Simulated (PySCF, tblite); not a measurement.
**C₃H₁₂AlNSi: geometry, infrared bands and NMR shifts**

Aim: predict the infrared bands and NMR shifts of C₃H₁₂AlNSi (`CC(C)[N]([AlH2])[SiH3]`).

The runs use tblite 0.8.0 and PySCF 2.14.0, with density-fitted response routines of our own; the level of theory stands in each step. All values are computed, except where a source is named. Atoms count from 0, in the outputs and in this text.

### Step 1. The molecule as given

18 atoms, charge 0, multiplicity 1; geometry from: force field or distance geometry start.

Bonds of the start (Å): C0–C1 1.49, C1–C2 1.54, C1–N3 1.39, N3–Al4 1.91, N3–Si5 1.73, C0–H6 1.10, C0–H7 1.08, C0–H8 1.12, C1–H9 1.13, C2–H10 1.10, C2–H11 1.11, C2–H12 1.12, Al4–H13 1.60, Al4–H14 1.58, Si5–H15 1.46, Si5–H16 1.49, Si5–H17 1.47.

### Step 2. Geometry optimisation with GFN2-xTB

What the job is given:

```
{"job": {"kind": "relax", "xc": "GFN2-xTB", "basis": "xTB"}, "charge": 0, "multiplicity": 1}
C      1.256600    -1.443700    -0.156700
C      0.626600    -0.165500     0.295300
C      1.611700     0.958300    -0.063800
N     -0.611300     0.204600    -0.218000
Al    -1.152300     1.860700     0.564800
Si    -1.899200    -0.915800    -0.476100
H      2.267700    -1.208400    -0.532700
H      0.720700    -1.997600    -0.908200
H      1.413500    -2.131600     0.718600
H      0.597900    -0.177000     1.421400
H      2.162600     1.324600     0.808800
H      2.307600     0.620100    -0.853600
H      0.994500     1.820500    -0.425900
H     -1.659500     2.983900    -0.450400
H     -1.594200     1.833000     2.086600
H     -1.536700    -2.291800    -0.792300
H     -2.653300    -0.433400    -1.664400
H     -2.861700    -0.834600     0.635000
```

Command:

```
$ OMP_NUM_THREADS=1 python probes_run.py task.json out
```

One launch serves the whole session: the jobs run in the order shown.

What it wrote:

```text
step      E/eV     max force
  0    -497.30911    2.699
  1    -497.54969    1.148
  2    -497.63237    0.800
  3    -497.70047    0.814
  4    -497.76224    0.938
  5    -497.81031    0.566
  6    -497.82917    0.317
  7    -497.83982    0.280
  8    -497.84980    0.280
  9    -497.85982    0.317
 10    -497.86891    0.293
 11    -497.87759    0.244
 12    -497.88666    0.240
 13    -497.89568    0.274
 14    -497.90458    0.294
 15    -497.91291    0.224
 16    -497.91941    0.196
 17    -497.92594    0.231
 18    -497.93495    0.301
 19    -497.94654    0.333
 20    -497.96063    0.305
 21    -497.97798    0.314
 22    -498.00226    0.430
 23    -498.03432    0.634
 24    -498.07220    0.688
 25    -498.10818    0.444
 26    -498.11202    0.828
 27    -498.14281    0.574
 28    -498.15964    0.295
 29    -498.18216    0.242
 30    -498.19992    0.322
 31    -498.21662    0.260
 32    -498.22988    0.248
 33    -498.23696    0.244
 34    -498.24339    0.202
 35    -498.24996    0.147
 36    -498.25673    0.144
 37    -498.25883    0.143
 38    -498.26320    0.109
 39    -498.26578    0.121
 40    -498.26876    0.150
 41    -498.27189    0.152
 42    -498.27597    0.139
 43    -498.28003    0.133
 44    -498.28371    0.140
 45    -498.28723    0.159
 46    -498.29114    0.175
 47    -498.29517    0.181
 48    -498.29848    0.147
 49    -498.30162    0.118
 50    -498.30464    0.132
 51    -498.30874    0.133
 52    -498.31248    0.124
 53    -498.31751    0.136
 54    -498.32112    0.107
 55    -498.32389    0.104
 56    -498.32638    0.115
 57    -498.32945    0.135
 58    -498.33351    0.237
 59    -498.33864    0.207
 60    -498.34569    0.194
 61    -498.35192    0.181
 62    -498.35661    0.152
 63    -498.36123    0.173
 64    -498.36567    0.200
 65    -498.37084    0.210
 66    -498.37727    0.242
 67    -498.38406    0.342
 68    -498.39533    0.347
 69    -498.41114    0.251
 70    -498.42325    0.244
 71    -498.43007    0.290
 72    -498.43556    0.193
 73    -498.44368    0.186
 74    -498.45667    0.225
 75    -498.46528    0.204
 76    -498.47144    0.182
 77    -498.47581    0.160
 78    -498.48163    0.273
 79    -498.48882    0.278
 80    -498.49512    0.164
 81    -498.49839    0.097
 82    -498.49979    0.085
 83    -498.50176    0.080
 84    -498.50312    0.096
 85    -498.50395    0.082
 86    -498.50454    0.063
 87    -498.50513    0.068
 88    -498.50588    0.102
 89    -498.50677    0.114
 90    -498.50765    0.089
 91    -498.50833    0.064
 92    -498.50884    0.057
 93    -498.50935    0.059
 94    -498.51000    0.059
 95    -498.51076    0.063
 96    -498.51145    0.057
 97    -498.51194    0.037
 98    -498.51230    0.035
 99    -498.51264    0.037
100    -498.51297    0.044
101    -498.51336    0.049
102    -498.51390    0.061
103    -498.51467    0.070
104    -498.51571    0.083
105    -498.51699    0.113
106    -498.51853    0.120
107    -498.52030    0.094
108    -498.52203    0.077
109    -498.52341    0.068
110    -498.52463    0.084
111    -498.52601    0.086
112    -498.52767    0.079
113    -498.52940    0.083
114    -498.53107    0.079
115    -498.53252    0.095
116    -498.53387    0.095
117    -498.53491    0.087
118    -498.53630    0.090
119    -498.53757    0.104
120    -498.53897    0.097
121    -498.54007    0.089
122    -498.54112    0.081
123    -498.54195    0.068
124    -498.54256    0.059
125    -498.54299    0.050
126    -498.54338    0.046
127    -498.54379    0.044
128    -498.54441    0.060
129    -498.54510    0.063
130    -498.54586    0.047
131    -498.54645    0.045
132    -498.54687    0.049
133    -498.54719    0.045
134    -498.54755    0.044
135    -498.54792    0.036
136    -498.54826    0.036
137    -498.54848    0.032
138    -498.54874    0.034
139    -498.54896    0.038
140    -498.54916    0.034
141    -498.54933    0.030
142    -498.54948    0.026
143    -498.54963    0.029
144    -498.54981    0.029
145    -498.55003    0.032
146    -498.55026    0.032
147    -498.55044    0.025
148    -498.55056    0.022
149    -498.55064    0.019
150    -498.55071    0.014
151    -498.55075    0.014
152    -498.55078    0.012
153    -498.55082    0.015
154    -498.55087    0.014
155    -498.55090    0.016
156    -498.55093    0.017
157    -498.55096    0.015
158    -498.55100    0.011
159    -498.55105    0.014
160    -498.55110    0.011
161    -498.55113    0.009
```

The steps of the relaxation: (not every step is listed)

| step | energy from step 0 (eV) | largest force (eV/Å) |
| --- | --- | --- |
| 0 | 0.0000 | 2.6988 |
| 1 | -0.2406 | 1.1476 |
| 2 | -0.3233 | 0.7995 |
| 3 | -0.3914 | 0.8142 |
| 4 | -0.4531 | 0.9375 |
| 5 | -0.5012 | 0.5662 |
| 6 | -0.5201 | 0.3173 |
| 7 | -0.5307 | 0.2798 |
| 8 | -0.5407 | 0.2802 |
| 22 | -0.6932 | 0.4303 |
| 36 | -0.9476 | 0.1441 |
| 50 | -0.9955 | 0.1320 |
| 64 | -1.0566 | 0.1995 |
| 78 | -1.1725 | 0.2735 |
| 92 | -1.1997 | 0.0568 |
| 106 | -1.2094 | 0.1200 |
| 120 | -1.2299 | 0.0968 |
| 134 | -1.2384 | 0.0442 |
| 148 | -1.2415 | 0.0224 |
| 156 | -1.2418 | 0.0166 |
| 157 | -1.2418 | 0.0150 |
| 158 | -1.2419 | 0.0112 |
| 159 | -1.2419 | 0.0136 |
| 160 | -1.2420 | 0.0114 |
| 161 | -1.2420 | 0.0088 |

Close pairs (by a distance rule), those that changed most:

| bond | before (Å) | after (Å) | change (Å) |
| --- | --- | --- | --- |
| N3–Al4 | 1.910 | 1.812 | -0.098 |
| C1–N3 | 1.390 | 1.463 | +0.073 |
| Al4–H13 | 1.597 | 1.548 | -0.049 |
| Al4–H14 | 1.585 | 1.545 | -0.040 |
| C0–H8 | 1.124 | 1.086 | -0.038 |
| C0–C1 | 1.495 | 1.527 | +0.032 |
| C2–H12 | 1.120 | 1.090 | -0.030 |
| C1–H9 | 1.127 | 1.099 | -0.028 |

The end geometry stands in the next job.

### Step 3. Vibrational analysis with GFN2-xTB

What the job is given:

```
{"job": {"kind": "ir", "xc": "GFN2-xTB", "basis": "xTB"}, "charge": 0, "multiplicity": 1}
C      1.292694    -1.064844    -0.669715
C      0.570116    -0.314983     0.447073
C      1.337048     0.949493     0.808560
N     -0.779890     0.069963     0.035827
Al    -0.874527     1.739689    -0.660491
Si    -2.030265    -1.128818     0.174457
H      2.311992    -1.307387    -0.375917
H      1.314908    -0.435251    -1.558962
H      0.765894    -1.984156    -0.909552
H      0.515150    -0.965451     1.330979
H      2.354527     0.735521     1.128560
H      1.375056     1.600028    -0.077143
H      0.812126     1.489345     1.596934
H     -0.605794     1.993363    -2.163597
H     -1.247738     2.943722     0.232632
H     -1.826618    -2.264817    -0.737349
H     -3.259325    -0.404339    -0.163571
H     -2.034112    -1.644763     1.549619
```

What it wrote:

```text
mode    cm-1     km/mol
  1      43.0      0.18
  2     100.0      1.09
  3     115.5      1.15
  4     161.8      0.31
  5     184.0      0.86
  6     189.4      1.05
  7     225.7      0.49
  8     269.9      0.57
  9     343.1      7.52
 10     394.8      8.43
 11     443.2     48.87
 12     472.9     14.04
 13     524.6     19.67
 14     545.6    175.22
 15     583.6     83.90
 16     602.1    197.22
 17     742.3    209.84
 18     792.2    309.75
 19     807.8    423.37
 20     820.0    257.83
 21     896.0     41.56
 22     924.3    167.63
 23     933.5      1.24
 24     970.6     43.33
 25    1027.9    124.39
 26    1136.0     12.71
 27    1141.9     56.88
 28    1169.4     63.07
 29    1308.1     25.83
 30    1313.1     11.07
 31    1375.3      7.18
 32    1397.2      8.27
 33    1446.6      1.15
 34    1457.1      2.96
 35    1480.1      2.16
 36    1492.6      2.98
 37    1764.5    412.53
 38    1782.1    180.62
 39    2172.9    412.61
 40    2202.3    144.56
 41    2212.9    395.19
 42    2867.4      6.87
 43    2877.5    161.67
 44    2988.4     27.30
 45    3003.7     32.27
 46    3015.9      6.14
 47    3022.6     66.54
 48    3048.4     25.29
```

The strongest bands and the atoms that carry them (share of the mass-weighted mode):

| cm⁻¹ | km/mol | atoms |
| --- | --- | --- |
| 602 | 197.2 | H16 31 %, C1 13 %, H14 12 %, H13 12 % |
| 742 | 209.8 | H16 57 %, H17 33 % |
| 792 | 309.8 | H15 31 %, H16 23 %, H13 14 %, H14 14 % |
| 808 | 423.4 | H13 29 %, H14 29 %, H15 17 % |
| 820 | 257.8 | H17 42 %, H15 38 % |
| 1764 | 412.5 | H13 81 %, H14 14 % |
| 2173 | 412.6 | H15 81 %, H17 15 % |
| 2213 | 395.2 | H16 88 % |

### Step 4. NMR shieldings: PBE0/pcSseg-1

The job, as its differences from that of step 3:

```diff
@@ -1,2 +1,2 @@
-{"job": {"kind": "ir", "xc": "GFN2-xTB", "basis": "xTB"}, "charge": 0, "multiplicity": 1}
+{"job": {"kind": "nmr", "xc": "PBE0", "basis": "pcSseg-1"}, "charge": 0, "multiplicity": 1}
 C      1.292694    -1.064844    -0.669715
```

With the program's defaults for keys left out, this is: GIAO PBE0/pcSseg-1 NMR shielding, non-relativistic, gas phase.

What it wrote:

```text
coarse grid: 15008 points
cycle   1  E = -707.6312337213  dE =  2.946e-01  |g| = 5.353e-01  |ddm| = 3.651e+00
cycle   2  E = -707.5552247958  dE =  7.601e-02  |g| = 7.848e-01  |ddm| = 1.314e+00
cycle   3  E = -707.6965488796  dE = -1.413e-01  |g| = 1.066e-01  |ddm| = 9.350e-01
cycle   4  E = -707.6989155416  dE = -2.367e-03  |g| = 3.088e-02  |ddm| = 1.154e-01
cycle   5  E = -707.6991402455  dE = -2.247e-04  |g| = 5.849e-03  |ddm| = 3.013e-02
cycle   6  E = -707.6991475249  dE = -7.279e-06  |g| = 1.470e-03  |ddm| = 7.100e-03
final grid: 132896 points
cycle   7  E = -707.7319235591  dE = -2.689e-05  |g| = 8.319e-03  |ddm| = 2.637e-02
cycle   8  E = -707.7319105280  dE =  1.303e-05  |g| = 1.102e-02  |ddm| = 1.816e-02
cycle   9  E = -707.7319408693  dE = -3.034e-05  |g| = 1.201e-03  |ddm| = 1.110e-02
cycle  10  E = -707.7319411634  dE = -2.941e-07  |g| = 2.602e-04  |ddm| = 1.188e-03
cycle  11  E = -707.7319411773  dE = -1.388e-08  |g| = 5.531e-05  |ddm| = 2.799e-04
cycle  12  E = -707.7319411779  dE = -6.121e-10  |g| = 1.981e-05  |ddm| = 6.244e-05
converged SCF energy = -707.7319411779

GIAO shielding tensors (ppm)
atom      isotropic    diamagn.    paramagn.     s11        s22        s33       span
  0 C      158.495     249.118     -90.623    138.434    154.293    182.759     44.325
  1 C      130.667     242.122    -111.454    110.592    121.539    159.871     49.279
  2 C      152.125     252.597    -100.472    136.285    136.956    183.133     46.848
  3 N      220.752     328.447    -107.695    193.712    206.298    262.245     68.533
  4 Al     334.840     796.389    -461.549    279.870    344.812    379.839     99.969
  5 Si     412.580     880.506    -467.925    353.384    404.927    479.430    126.046
  6 H       30.606      30.559       0.047     26.501     27.980     37.337     10.836
  7 H       30.563      31.423      -0.860     27.742     29.258     34.690      6.948
  8 H       29.708      31.192      -1.484     25.164     28.951     35.009      9.845
  9 H       28.619      32.388      -3.769     25.828     27.395     32.634      6.806
 10 H       29.747      30.131      -0.385     25.664     27.050     36.526     10.862
 11 H       31.239      32.507      -1.269     28.411     30.187     35.118      6.707
 12 H       29.226      31.371      -2.145     25.969     27.361     34.347      8.379
 13 H       26.358      29.882      -3.524     23.436     24.363     31.277      7.841
 14 H       26.582      29.865      -3.283     23.596     24.511     31.640      8.045
 15 H       26.871      29.713      -2.842     22.802     25.488     32.322      9.520
 16 H       27.168      29.751      -2.583     23.587     25.469     32.448      8.861
 17 H       27.074      29.723      -2.649     23.330     25.355     32.538      9.207
```

It took 45 s on 1 thread of Arm Neoverse N1, shared host; peak memory 0.86 GiB.

Shifts follow as δ = σ(reference) − σ, with reference shieldings (ppm) from runs at the same level and on the same kind of geometry: ¹H TMS 31.72, ¹³C TMS 186.9, ²⁹Si TMS 349.2, ¹⁵N NH3 267.7, ²⁷Al AlH4- 490.0. The references are single molecules in the gas phase, so shifts against H2O, NH3, PH3, H3PO4 or CFCl3 are not on the usual liquid scales and can be off by tens of ppm. Shifts against hydride references such as AlH4− lie on their own scale. Atoms listed in one row are averaged.

| atoms | environment | σ (ppm) | δ (ppm) |
| --- | --- | --- | --- |
| C1 | sp3 CH bonded to N | 130.7 | 56.3 |
| C0, C2 | methyl carbon | 155.3 | 31.6 |
| H13, H14 | hydrogen on an aluminium bonded to N | 26.47 | 5.25 |
| H15, H16, H17 | hydrogen on a silicon bonded to N | 27.04 | 4.68 |
| H9 | hydrogen on an sp3 CH bonded to N | 28.62 | 3.10 |
| H6, H7, H8, H10, H11, H12 | hydrogen on a methyl carbon | 30.18 | 1.54 |
| N3 | nitrogen bonded to C, Al, Si | 220.8 | 47.0 |
| Al4 | aluminium bonded to N, 2 H | 334.8 | 155.1 |
| Si5 | silicon bonded to N, 3 H | 412.6 | -63.4 |

The run also stored atomic charges by several schemes (e):

| atoms | Mulliken | IAO | Hirshfeld | ESP fit |
| --- | --- | --- | --- | --- |
| C0, C2 | -0.23 | -0.41 | -0.11 | -0.55 |
| C1 | -0.12 | 0.02 | 0.02 | 0.47 |
| N3 | -0.97 | -0.83 | -0.33 | -0.75 |
| Al4 | 0.87 | 0.82 | 0.50 | 1.01 |
| Si5 | 0.64 | 0.73 | 0.33 | 0.38 |

Mayer bond orders: C0–C1 1.01, C1–C2 1.04, C1–N3 0.92, N3–Al4 0.82, N3–Si5 0.97.

### Step 5. Outcome

| quantity | value |
| --- | --- |
| strongest single infrared mode (GFN2-xTB) | 808 cm⁻¹, 423 km/mol |
| zero-point energy (GFN2-xTB) | 84.0 kcal/mol |
| ¹³C shifts against TMS (PBE0/pcSseg-1, means over atoms taken as alike) | 56.3, 31.6 ppm |
| ¹H shifts against TMS (PBE0/pcSseg-1, means over atoms taken as alike) | 5.25, 4.68, 3.10, 1.54 ppm |
| ¹⁵N shifts against NH3 (PBE0/pcSseg-1) | 47.0 ppm |
| ²⁷Al shifts against AlH4- (PBE0/pcSseg-1) | 155.1 ppm |
| ²⁹Si shifts against TMS (PBE0/pcSseg-1) | -63.4 ppm |

What this shows: Over 161 steps the energy fell by 1.242 eV; of the close pairs, N3–Al4 changed most, 1.910 to 1.812 Å. No mode is imaginary among the 48: a minimum at this level. The strongest single mode, at 808 cm⁻¹, is carried by H13, H14, H15. GFN2-xTB is a fitted tight-binding method: band positions and strengths are rough. Its intensities can rank the bands wrongly. At PBE0/pcSseg-1: The largest span, 126 ppm, is at Si5, where the paramagnetic term is -468 ppm.
